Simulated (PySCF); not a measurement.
# B₂Cl₂F₂H₂Si: core binding energies at several levels of theory, part 3 of 4

PySCF 2.14.0. Atoms count from 0. Earlier steps stand in the parts before.

## Step 7: Core-electron binding energies: HF, X2C

The job: settings as JSON, then the geometry in Å.

```
{"job": {"kind": "xps", "xc": "HF"}, "charge": 0, "multiplicity": 1}
F     -2.121922     1.013794    -0.839904
B     -1.450355    -0.039539    -0.417992
F     -1.771636    -1.200684    -0.955582
Si     0.066387     0.125223     0.928635
B      1.715513     0.399456    -0.208869
Cl     2.211244     2.008496    -0.677139
Cl     2.605757    -0.969284    -0.832339
H     -0.167300     1.299123     1.822729
H      0.176687    -1.131111     1.729720
```

With the program's defaults for keys left out, this is: delta-SCF UKS HF, pcX-2 on the ionised atom, pcseg-1 elsewhere, spin-free X2C.

The program printed:

```text
ground state, core basis on atom 0 (F), 151 functions
  cycle   1  E = -1460.54110653  |g| = 7.37e-01
  cycle   2  E = -1460.65746327  |g| = 4.34e-01
  cycle   3  E = -1460.69524279  |g| = 6.25e-02
  cycle   4  E = -1460.69721931  |g| = 1.62e-02
  cycle   5  E = -1460.69736196  |g| = 4.33e-03
  cycle   6  E = -1460.69737233  |g| = 1.54e-03
  cycle   7  E = -1460.69737355  |g| = 3.22e-04
  E(ground) = -1460.69737355 Eh
hole in F 1s of atom 0
  cycle   1  E = -1434.34726491  |g| = 2.56e+00
  cycle   2  E = -1435.01846215  |g| = 1.14e+00
  cycle   3  E = -1435.22672400  |g| = 8.38e-02
  cycle   4  E = -1435.22848913  |g| = 2.35e-02
  cycle   5  E = -1435.22871945  |g| = 1.18e-02
  cycle   6  E = -1435.22880098  |g| = 3.10e-03
  cycle   7  E = -1435.22880853  |g| = 6.68e-04
  cycle   8  E = -1435.22880905  |g| = 2.54e-04
  E(ion) = -1435.22880905 Eh   <S^2> = 0.7606   hole on atom = 1.000   binding energy = 693.035 eV
ground state, core basis on atom 1 (B), 151 functions
  cycle   1  E = -1460.64702868  |g| = 6.41e-02
  cycle   2  E = -1460.64746132  |g| = 3.74e-02
  cycle   3  E = -1460.64766480  |g| = 3.23e-03
  cycle   4  E = -1460.64766724  |g| = 5.66e-04
  cycle   5  E = -1460.64766734  |g| = 2.81e-04
  E(ground) = -1460.64766734 Eh
hole in B 1s of atom 1
  cycle   1  E = -1452.91392010  |g| = 1.15e+00
  cycle   2  E = -1453.17477304  |g| = 5.15e-01
  cycle   3  E = -1453.27672968  |g| = 1.67e-01
  cycle   4  E = -1453.28767763  |g| = 3.74e-02
  cycle   5  E = -1453.28882200  |g| = 1.44e-02
  cycle   6  E = -1453.28925705  |g| = 5.52e-03
  cycle   7  E = -1453.28932007  |g| = 2.47e-03
  cycle   8  E = -1453.28933128  |g| = 1.20e-03
  cycle   9  E = -1453.28933405  |g| = 4.94e-04
  E(ion) = -1453.28933405 Eh   <S^2> = 0.7713   hole on atom = 1.000   binding energy = 200.230 eV
ground state, core basis on atom 3 (Si), 162 functions
  cycle   1  E = -1460.70686525  |g| = 7.23e-02
  cycle   2  E = -1460.70702234  |g| = 8.40e-03
  cycle   3  E = -1460.70703182  |g| = 4.43e-03
  cycle   4  E = -1460.70703515  |g| = 7.06e-04
  cycle   5  E = -1460.70703540  |g| = 1.66e-04
  E(ground) = -1460.70703540 Eh
hole in Si 1s of atom 3
  cycle   1  E = -1391.75406627  |g| = 4.32e+00
  cycle   2  E = -1392.71109832  |g| = 1.01e+00
  cycle   3  E = -1392.80803867  |g| = 8.44e-02
  cycle   4  E = -1392.80985057  |g| = 2.50e-02
  cycle   5  E = -1392.81012916  |g| = 6.89e-03
  cycle   6  E = -1392.81017164  |g| = 2.82e-03
  cycle   7  E = -1392.81018767  |g| = 1.65e-03
  cycle   8  E = -1392.81019582  |g| = 8.13e-04
  cycle   9  E = -1392.81019788  |g| = 3.37e-04
  E(ion) = -1392.81019788 Eh   <S^2> = 0.7550   hole on atom = 1.000   binding energy = 1847.567 eV
hole in Si 2p of atom 3
  cycle   1  E = -1456.46252768  |g| = 1.20e+00
  cycle   2  E = -1456.75700952  |g| = 3.96e-01
  cycle   3  E = -1456.78452277  |g| = 3.78e-02
  cycle   4  E = -1456.78516216  |g| = 1.90e-02
  cycle   5  E = -1456.78538527  |g| = 6.57e-03
  cycle   6  E = -1456.78546387  |g| = 3.39e-03
  cycle   7  E = -1456.78549480  |g| = 1.63e-03
  cycle   8  E = -1456.78550277  |g| = 6.96e-04
  cycle   9  E = -1456.78550397  |g| = 2.66e-04
  E(ion) = -1456.78550397 Eh   <S^2> = 0.7620   hole on atom = 1.002   binding energy = 106.710 eV
  2p3/2 = 106.508 eV   2p1/2 = 107.102 eV
ground state, core basis on atom 4 (B), 151 functions
  cycle   1  E = -1460.64101655  |g| = 3.25e-02
  cycle   2  E = -1460.64121558  |g| = 8.61e-03
  cycle   3  E = -1460.64123505  |g| = 3.74e-03
  cycle   4  E = -1460.64123942  |g| = 3.90e-04
  E(ground) = -1460.64123942 Eh
hole in B 1s of atom 4
  cycle   1  E = -1452.90694189  |g| = 1.16e+00
  cycle   2  E = -1453.03062432  |g| = 7.98e-01
  cycle   3  E = -1453.31236122  |g| = 1.85e-01
  cycle   4  E = -1453.33095350  |g| = 2.51e-02
  cycle   5  E = -1453.33197635  |g| = 1.37e-02
  cycle   6  E = -1453.33245014  |g| = 7.42e-03
  cycle   7  E = -1453.33261242  |g| = 4.39e-03
  cycle   8  E = -1453.33267437  |g| = 2.34e-03
  cycle   9  E = -1453.33269847  |g| = 1.15e-03
  cycle  10  E = -1453.33270452  |g| = 5.93e-04
  cycle  11  E = -1453.33270639  |g| = 3.01e-04
  E(ion) = -1453.33270639 Eh   <S^2> = 0.8005   hole on atom = 1.000   binding energy = 198.875 eV
ground state, core basis on atom 5 (Cl), 162 functions
  cycle   1  E = -1460.82655049  |g| = 1.16e-01
  cycle   2  E = -1460.82674978  |g| = 1.01e-02
  cycle   3  E = -1460.82675961  |g| = 2.75e-03
  cycle   4  E = -1460.82676110  |g| = 7.62e-04
  cycle   5  E = -1460.82676140  |g| = 3.06e-04
  E(ground) = -1460.82676140 Eh
hole in Cl 1s of atom 5
  cycle   1  E = -1355.59191943  |g| = 5.42e+00
  cycle   2  E = -1356.69217348  |g| = 1.14e+00
  cycle   3  E = -1356.80865717  |g| = 1.06e-01
  cycle   4  E = -1356.81093666  |g| = 1.44e-02
  cycle   5  E = -1356.81103120  |g| = 3.78e-03
  cycle   6  E = -1356.81104313  |g| = 1.61e-03
  cycle   7  E = -1356.81104540  |g| = 6.48e-04
  cycle   8  E = -1356.81104593  |g| = 2.32e-04
  E(ion) = -1356.81104593 Eh   <S^2> = 0.7527   hole on atom = 1.000   binding energy = 2830.412 eV
hole in Cl 2p of atom 5
  cycle   1  E = -1452.77242276  |g| = 1.63e+00
  cycle   2  E = -1453.17532870  |g| = 5.56e-01
  cycle   3  E = -1453.22347145  |g| = 2.99e-02
  cycle   4  E = -1453.22402945  |g| = 1.07e-02
  cycle   5  E = -1453.22413276  |g| = 5.16e-03
  cycle   6  E = -1453.22416571  |g| = 2.30e-03
  cycle   7  E = -1453.22417307  |g| = 9.01e-04
  cycle   8  E = -1453.22417444  |g| = 3.39e-04
  E(ion) = -1453.22417444 Eh   <S^2> = 0.7582   hole on atom = 1.001   binding energy = 206.877 eV
  2p3/2 = 206.322 eV   2p1/2 = 207.928 eV
```

Run time: 44 s. Hardware: 1 thread of Arm Neoverse V1, shared host; peak memory 0.61 GiB.

Binding energies by hole, beside the orbital energy of the ground state; the difference holds orbital relaxation and, for a density functional, its self-interaction error:

| hole | stands for | environment | ΔSCF (eV; 2p as the shell's mean) | −ε (eV) | ⟨S²⟩ |
| --- | --- | --- | --- | --- | --- |
| F1s on F0 | F0, F2 | fluorine bonded to B | 693.03 | 717.0 | 0.761 |
| B1s on B1 | B1 | boron bonded to 2 F, Si | 200.23 | 210.4 | 0.771 |
| Si1s on Si3 | Si3 | silicon bonded to 2 B, 2 H | 1847.57 | 1876.3 | 0.755 |
| Si2p on Si3 | Si3 | silicon bonded to 2 B, 2 H | 106.71 | 115.5 | 0.762 |
| B1s on B4 | B4 | boron bonded to 2 Cl, Si | 198.88 | 210.5 | 0.801 |
| Cl1s on Cl5 | Cl5, Cl6 | chlorine bonded to B | 2830.41 | 2863.6 | 0.753 |
| Cl2p on Cl5 | Cl5, Cl6 | chlorine bonded to B | 206.86 | 219.2 | 0.758 |

Each hole run stands for the others of its class of like atoms.

With the spin-orbit splitting: Si3 2p3/2 106.51, 2p1/2 107.10 eV; Cl5 2p3/2 206.32, 2p1/2 207.93 eV. The table gives each 2p level as the mean over the whole 2p shell (two parts 2p3/2, one part 2p1/2), which differs a little from the single hole in the log.

## Step 8: Core-electron binding energies: SCAN, X2C

Settings changed since step 7:

```diff
@@ -1,2 +1,2 @@
-{"job": {"kind": "xps", "xc": "HF"}, "charge": 0, "multiplicity": 1}
+{"job": {"kind": "xps", "basis": "pcX-1"}, "charge": 0, "multiplicity": 1}
 F     -2.121922     1.013794    -0.839904
```

Method: delta-SCF UKS SCAN, pcX-1 on the ionised atom, pcseg-1 elsewhere, spin-free X2C.

The program printed:

```text
ground state, core basis on atom 0 (F), 130 functions
  cycle   1  E = -1463.77101115  |g| = 6.73e-01
  cycle   2  E = -1463.60201529  |g| = 1.23e+00
  cycle   3  E = -1463.84197597  |g| = 6.11e-02
  cycle   4  E = -1463.84279090  |g| = 3.27e-02
  cycle   5  E = -1463.84298674  |g| = 1.35e-02
  cycle   6  E = -1463.84301710  |g| = 3.32e-03
  cycle   7  E = -1463.84301441  |g| = 1.47e-03
  cycle   8  E = -1463.84301943  |g| = 3.47e-04
  E(ground) = -1463.87772429 Eh
hole in F 1s of atom 0
  cycle   1  E = -1437.46280846  |g| = 2.57e+00
  cycle   2  E = -1437.10497246  |g| = 2.17e+00
  cycle   3  E = -1438.16755300  |g| = 5.20e-01
  cycle   4  E = -1438.22802523  |g| = 4.35e-01
  cycle   5  E = -1438.33338503  |g| = 7.54e-02
  cycle   6  E = -1438.33475804  |g| = 4.16e-02
  cycle   7  E = -1438.33581318  |g| = 6.12e-03
  cycle   8  E = -1438.33583265  |g| = 3.16e-03
  cycle   9  E = -1438.33583938  |g| = 1.21e-03
  cycle  10  E = -1438.33584031  |g| = 3.27e-04
  E(ion) = -1438.37767246 Eh   <S^2> = 0.7562   hole on atom = 1.000   binding energy = 693.892 eV
ground state, core basis on atom 1 (B), 130 functions
  cycle   1  E = -1463.84587634  |g| = 3.43e-02
  cycle   2  E = -1463.84560087  |g| = 5.04e-02
  cycle   3  E = -1463.84600647  |g| = 7.68e-03
  cycle   4  E = -1463.84601219  |g| = 3.55e-03
  cycle   5  E = -1463.84601933  |g| = 6.27e-04
  cycle   6  E = -1463.84601826  |g| = 1.42e-04
  E(ground) = -1463.87960947 Eh
hole in B 1s of atom 1
  cycle   1  E = -1456.12012143  |g| = 1.16e+00
  cycle   2  E = -1454.04500007  |g| = 1.95e+00
  cycle   3  E = -1456.33582518  |g| = 4.72e-01
  cycle   4  E = -1456.49458987  |g| = 1.69e-01
  cycle   5  E = -1456.50696242  |g| = 1.11e-01
  cycle   6  E = -1456.51367459  |g| = 4.32e-02
  cycle   7  E = -1456.51438901  |g| = 1.97e-02
  cycle   8  E = -1456.51454618  |g| = 1.24e-02
  cycle   9  E = -1456.51469151  |g| = 2.11e-03
  cycle  10  E = -1456.51470228  |g| = 2.64e-03
  cycle  11  E = -1456.51470854  |g| = 1.33e-03
  cycle  12  E = -1456.51470994  |g| = 4.90e-04
  E(ion) = -1456.55084925 Eh   <S^2> = 0.8534   hole on atom = 1.000   binding energy = 199.426 eV
ground state, core basis on atom 3 (Si), 142 functions
  cycle   1  E = -1463.94125644  |g| = 1.78e-01
  cycle   2  E = -1463.94133761  |g| = 2.29e-02
  cycle   3  E = -1463.94134094  |g| = 1.22e-02
  cycle   4  E = -1463.94134938  |g| = 8.32e-03
  cycle   5  E = -1463.94136207  |g| = 5.14e-04
  cycle   6  E = -1463.94136001  |g| = 2.04e-04
  E(ground) = -1463.93133907 Eh
hole in Si 1s of atom 3
  cycle   1  E = -1395.00927086  |g| = 4.35e+00
  cycle   2  E = -1395.19089542  |g| = 2.07e+00
  cycle   3  E = -1395.72048337  |g| = 7.77e-01
  cycle   4  E = -1395.98826140  |g| = 4.21e-01
  cycle   5  E = -1396.06517682  |g| = 1.20e-01
  cycle   6  E = -1396.07292492  |g| = 2.23e-02
  cycle   7  E = -1396.07312497  |g| = 1.44e-02
  cycle   8  E = -1396.07321090  |g| = 4.57e-03
  cycle   9  E = -1396.07322161  |g| = 1.13e-03
  cycle  10  E = -1396.07322228  |g| = 1.87e-04
  E(ion) = -1396.07065670 Eh   <S^2> = 0.7524   hole on atom = 1.000   binding energy = 1846.583 eV
hole in Si 2p of atom 3
  cycle   1  E = -1459.66278263  |g| = 1.23e+00
  cycle   2  E = -1459.54201128  |g| = 1.08e+00
  cycle   3  E = -1459.92223767  |g| = 3.50e-01
  cycle   4  E = -1459.98185750  |g| = 1.35e-01
  cycle   5  E = -1459.98960062  |g| = 3.64e-02
  cycle   6  E = -1459.99044989  |g| = 7.01e-03
  cycle   7  E = -1459.99047326  |g| = 4.31e-03
  cycle   8  E = -1459.99048159  |g| = 1.44e-03
  cycle   9  E = -1459.99048158  |g| = 2.45e-04
  E(ion) = -1459.99114649 Eh   <S^2> = 0.7524   hole on atom = 1.002   binding energy = 107.218 eV
  2p3/2 = 107.017 eV   2p1/2 = 107.637 eV
ground state, core basis on atom 4 (B), 130 functions
  cycle   1  E = -1463.84248332  |g| = 3.79e-02
  cycle   2  E = -1463.84222076  |g| = 4.39e-02
  cycle   3  E = -1463.84281950  |g| = 1.36e-02
  cycle   4  E = -1463.84286935  |g| = 2.72e-03
  cycle   5  E = -1463.84287493  |g| = 5.15e-04
  cycle   6  E = -1463.84287744  |g| = 1.22e-04
  E(ground) = -1463.87651003 Eh
hole in B 1s of atom 4
  cycle   1  E = -1456.12378434  |g| = 1.17e+00
  cycle   2  E = -1453.68809019  |g| = 2.24e+00
  cycle   3  E = -1456.43969963  |g| = 4.47e-01
  cycle   4  E = -1456.52260758  |g| = 2.73e-01
  cycle   5  E = -1456.55441786  |g| = 1.02e-01
  cycle   6  E = -1456.55938011  |g| = 2.57e-02
  cycle   7  E = -1456.55981586  |g| = 1.06e-02
  cycle   8  E = -1456.55988389  |g| = 7.58e-03
  cycle   9  E = -1456.55994092  |g| = 6.30e-03
  cycle  10  E = -1456.55995871  |g| = 2.85e-03
  cycle  11  E = -1456.55996281  |g| = 3.71e-03
  cycle  12  E = -1456.55996658  |g| = 2.65e-03
  cycle  13  E = -1456.55996649  |g| = 3.23e-03
  cycle  14  E = -1456.55996788  |g| = 1.13e-03
  cycle  15  E = -1456.55996595  |g| = 7.34e-04
  cycle  16  E = -1456.55995415  |g| = 1.03e-02
  cycle  17  E = -1456.55994232  |g| = 1.85e-02
  cycle  18  E = -1456.55995575  |g| = 3.01e-02
  cycle  19  E = -1456.55996152  |g| = 7.74e-03
  cycle  20  E = -1456.55996742  |g| = 1.00e-03
  cycle  21  E = -1456.55652335  |g| = 1.67e-01
  cycle  22  E = -1456.55995900  |g| = 8.14e-03
  cycle  23  E = -1456.55996546  |g| = 7.23e-03
  cycle  24  E = -1456.55996778  |g| = 2.45e-03
  cycle  25  E = -1456.42911161  |g| = 7.44e-01
  cycle  26  E = -1456.55997322  |g| = 1.50e-02
  cycle  27  E = -1456.55997446  |g| = 1.30e-02
  cycle  28  E = -1456.55997245  |g| = 1.24e-02
  cycle  29  E = -1456.55996532  |g| = 1.10e-02
  cycle  30  E = -1456.55988325  |g| = 6.06e-02
  cycle  31  E = -1456.55996788  |g| = 2.27e-03
  cycle  32  E = -1456.56041275  |g| = 8.44e-02
  cycle  33  E = -1456.56024385  |g| = 4.47e-02
  cycle  34  E = -1456.35769249  |g| = 9.14e-01
  cycle  35  E = -1456.55996814  |g| = 3.61e-03
  cycle  36  E = -1456.55996835  |g| = 5.98e-04
  cycle  37  E = -1456.55996842  |g| = 4.73e-04
  E(ion) = -1456.58939434 Eh   <S^2> = 0.8254   hole on atom = 0.998   binding energy = 198.293 eV
ground state, core basis on atom 5 (Cl), 142 functions
  cycle   1  E = -1464.02791919  |g| = 3.13e-01
  cycle   2  E = -1464.02806776  |g| = 2.51e-02
  cycle   3  E = -1464.02804566  |g| = 1.31e-02
  cycle   4  E = -1464.02807590  |g| = 1.07e-02
  cycle   5  E = -1464.02810804  |g| = 7.16e-04
  cycle   6  E = -1464.02810960  |g| = 3.98e-04
  E(ground) = -1464.04369448 Eh
hole in Cl 1s of atom 5
  cycle   1  E = -1358.79599297  |g| = 5.47e+00
  cycle   2  E = -1359.21005492  |g| = 2.15e+00
  cycle   3  E = -1359.64647611  |g| = 8.28e-01
  cycle   4  E = -1359.91351811  |g| = 4.51e-01
  cycle   5  E = -1360.02908681  |g| = 1.58e-01
  cycle   6  E = -1360.04270235  |g| = 3.48e-02
  cycle   7  E = -1360.04317435  |g| = 1.87e-02
  cycle   8  E = -1360.04332097  |g| = 7.25e-03
  cycle   9  E = -1360.04333718  |g| = 1.74e-03
  cycle  10  E = -1360.04334027  |g| = 7.49e-04
  cycle  11  E = -1360.04333972  |g| = 1.94e-04
  E(ion) = -1360.06778966 Eh   <S^2> = 0.7521   hole on atom = 1.000   binding energy = 2829.328 eV
hole in Cl 2p of atom 5
  cycle   1  E = -1455.93066076  |g| = 1.70e+00
  cycle   2  E = -1455.86436139  |g| = 1.26e+00
  cycle   3  E = -1456.27587318  |g| = 4.05e-01
  cycle   4  E = -1456.36892337  |g| = 2.04e-01
  cycle   5  E = -1456.39356268  |g| = 4.74e-02
  cycle   6  E = -1456.39474553  |g| = 1.42e-02
  cycle   7  E = -1456.39481461  |g| = 7.81e-03
  cycle   8  E = -1456.39483569  |g| = 1.62e-03
  cycle   9  E = -1456.39483518  |g| = 6.82e-04
  cycle  10  E = -1456.39483704  |g| = 2.54e-04
  E(ion) = -1456.42048617 Eh   <S^2> = 0.7514   hole on atom = 1.001   binding energy = 207.438 eV
  2p3/2 = 206.843 eV   2p1/2 = 208.485 eV
```

It took 36 s on 1 thread of Arm Neoverse V1, shared host; peak memory 0.43 GiB.

Binding energies by hole, beside the orbital energy of the ground state; the difference holds orbital relaxation and, for a density functional, its self-interaction error:

| hole | stands for | environment | ΔSCF (eV; 2p as the shell's mean) | −ε (eV) | ⟨S²⟩ |
| --- | --- | --- | --- | --- | --- |
| F1s on F0 | F0, F2 | fluorine bonded to B | 693.89 | 667.3 | 0.756 |
| B1s on B1 | B1 | boron bonded to 2 F, Si | 199.43 (doubtful) | 183.3 | 0.853 |
| Si1s on Si3 | Si3 | silicon bonded to 2 B, 2 H | 1846.58 | 1793.6 | 0.752 |
| Si2p on Si3 | Si3 | silicon bonded to 2 B, 2 H | 107.22 | 96.5 | 0.752 |
| B1s on B4 | B4 | boron bonded to 2 Cl, Si | 198.29 | 183.1 | 0.825 |
| Cl1s on Cl5 | Cl5, Cl6 | chlorine bonded to B | 2829.33 | 2764.6 | 0.752 |
| Cl2p on Cl5 | Cl5, Cl6 | chlorine bonded to B | 207.39 | 194.3 | 0.751 |

Each hole run stands for the others of its class of like atoms.

Doubtful: the ion did not converge, its hole moved, or its ⟨S²⟩ is well above 0.75.

With the spin-orbit splitting: Si3 2p3/2 107.02, 2p1/2 107.64 eV; Cl5 2p3/2 206.84, 2p1/2 208.49 eV. The table gives each 2p level as the mean over the whole 2p shell (two parts 2p3/2, one part 2p1/2), which differs a little from the single hole in the log.

[end of part 3 of 4]
